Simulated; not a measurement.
# WCl (quartet): inputs that go wrong

3 inputs are run for WCl (quartet) as typed; the log has to tell whether the result can be used and what must change.

Method: the settings change from run to run; program: unnamed code, Gaussian basis.

22 further runs of the same task are left out: 5 for a known fault of the program, 7 that didn't finish, 10 set aside as unsound or not needed.

## (1) The geometry

The geometry is a PBE0/def2-TZVP stationary point (not a proven minimum). No spin-orbit coupling is included. Elements past krypton take def2 core potentials.

2 atoms, charge 0, spin multiplicity 4.

Atoms are counted from 1 here; the program's logs count them from 0.

Bond lengths: W1–Cl2 2.233 Å.

## (2) Try 1

in.yaml

```yaml
crystal:
  periodic: [false, false, false]
  atoms:
    - {symbol: W, position_ang: [0.000000, 0.000000, 0.000000]}
    - {symbol: Cl, position_ang: [0.000000, 0.000000, 2.233000]}
basis:
  gaussian: {orbitals: def2-SVP}
magnetization: {spin_polarized: false, initial_magnetization: 3}
hamiltonian: {xc: r2scan}
correlation: {active_space: {window: {electrons: 5, orbitals: 5}}}
accuracy: high
```

The run is started by

```
dft run in.yaml --threads 1 --pin off --events-out ev --progress --plain --max-ram 2393MiB
```

What it wrote:

```text
Error: invalid value for `correlation.active_space`: it starts from restricted Hartree–Fock orbitals; set hamiltonian.xc: hf without magnetization.spin_polarized
```

Wall time 0.03 s (1 thread of Arm Neoverse V2, shared host).

What is wrong: The run was refused. An active space is asked on a functional's orbitals. Fix: start from Hartree-Fock.

## (3) Try 2

in.yaml

```yaml
crystal:
  periodic: [false, false, false]
  atoms:
    - {symbol: W, position_ang: [0.000000, 0.000000, 0.000000]}
    - {symbol: Cl, position_ang: [0.000000, 0.000000, 2.233000]}
basis:
  gaussian: {orbitals: def2-SVP, fitting: {mean_field: def2-universal-jkfit}}
magnetization: {spin_polarized: false, initial_magnetization: 4}
correlation: {method: sc_nevpt2, electrons: outside_noble_gas, active_space: {window: {electrons: 11, orbitals: 7}, states: [{multiplicity: 4, weights: [1, 1, 1, 1]}], root: 3}}
```

Same command.

What it wrote:

```text
Error: a molecule whose nuclei and cores have a total charge of 31 cannot have a net charge of 0 together with 4 unpaired electrons
```

Run time: 0.03 s. Hardware: 1 thread of Arm Neoverse V2, shared host.

What is wrong: The run was refused. The number of unpaired electrons doesn't fit the electron count. To mend it, make charge and initial_magnetization agree.

## (4) Try 3

in.yaml

```yaml
crystal:
  periodic: [false, false, false]
  atoms:
    - {symbol: W, position_ang: [0.000000, 0.000000, 0.000000]}
    - {symbol: Cl, position_ang: [0.000000, 0.000000, 2.233000]}
basis:
  gaussian: {orbitals: def2-SVP, point_charges: [{charge: -0.50, position_ang: [3.546, 0.895, -0.643]}]}
magnetization: {spin_polarized: false, initial_magnetization: 3}
correlation: {method: mp2, electrons: outside_noble_gas}
multiplicity: 3
```

Same command.

What it wrote:

```text
Error: YAML parse error: error: line 10 column 1: unknown field `multiplicity`, expected one of crystal, accuracy, basis, kpoints, hamiltonian, magnetization, projection, total_charge, correlation, batch, efield, external_charges, scf, relax, neb, saddle, md, ramp, phonons, dielectric, real_time, elastic, magnetic_configurations, gw, evaluate, workflow, output, checkpoint, execution
  --> <input>:10:1
   |
 8 | magnetization: {spin_polarized: false, initial_magnetization: 3}
 9 | correlation: {method: mp2, electrons: outside_noble_gas}
10 | multiplicity: 3
   | ^ unknown field `multiplicity`, expected one of crystal, accuracy, basis, kpoints, hamiltonian, magnetization, projection, total_charge, correlation, batch, efield, external_charges, scf, relax, neb, saddle, md, ramp, phonons, dielectric, real_time, elastic, magnetic_configurations, gw, evaluate, workflow, output, checkpoint, execution
```

Wall time 0.03 s (1 thread of Arm Neoverse V2, shared host).

What is wrong: The run was refused. The input holds a key that the program doesn't read here. Fix: remove it or spell it as the reference does.

## (5) Summary

```
try                  level    ended                                                            cause    time
  1   CASSCF(5,5)/def2-SVP  refused              an active space is asked on a functional's orbitals  0.03 s
  2  NEVPT2(11,7)/def2-SVP  refused  the number of unpaired electrons doesn't fit the electron count  0.03 s
  3   MP2 on ROHF/def2-SVP  refused         the input holds a key that the program doesn't read here  0.03 s
```

3 refused.
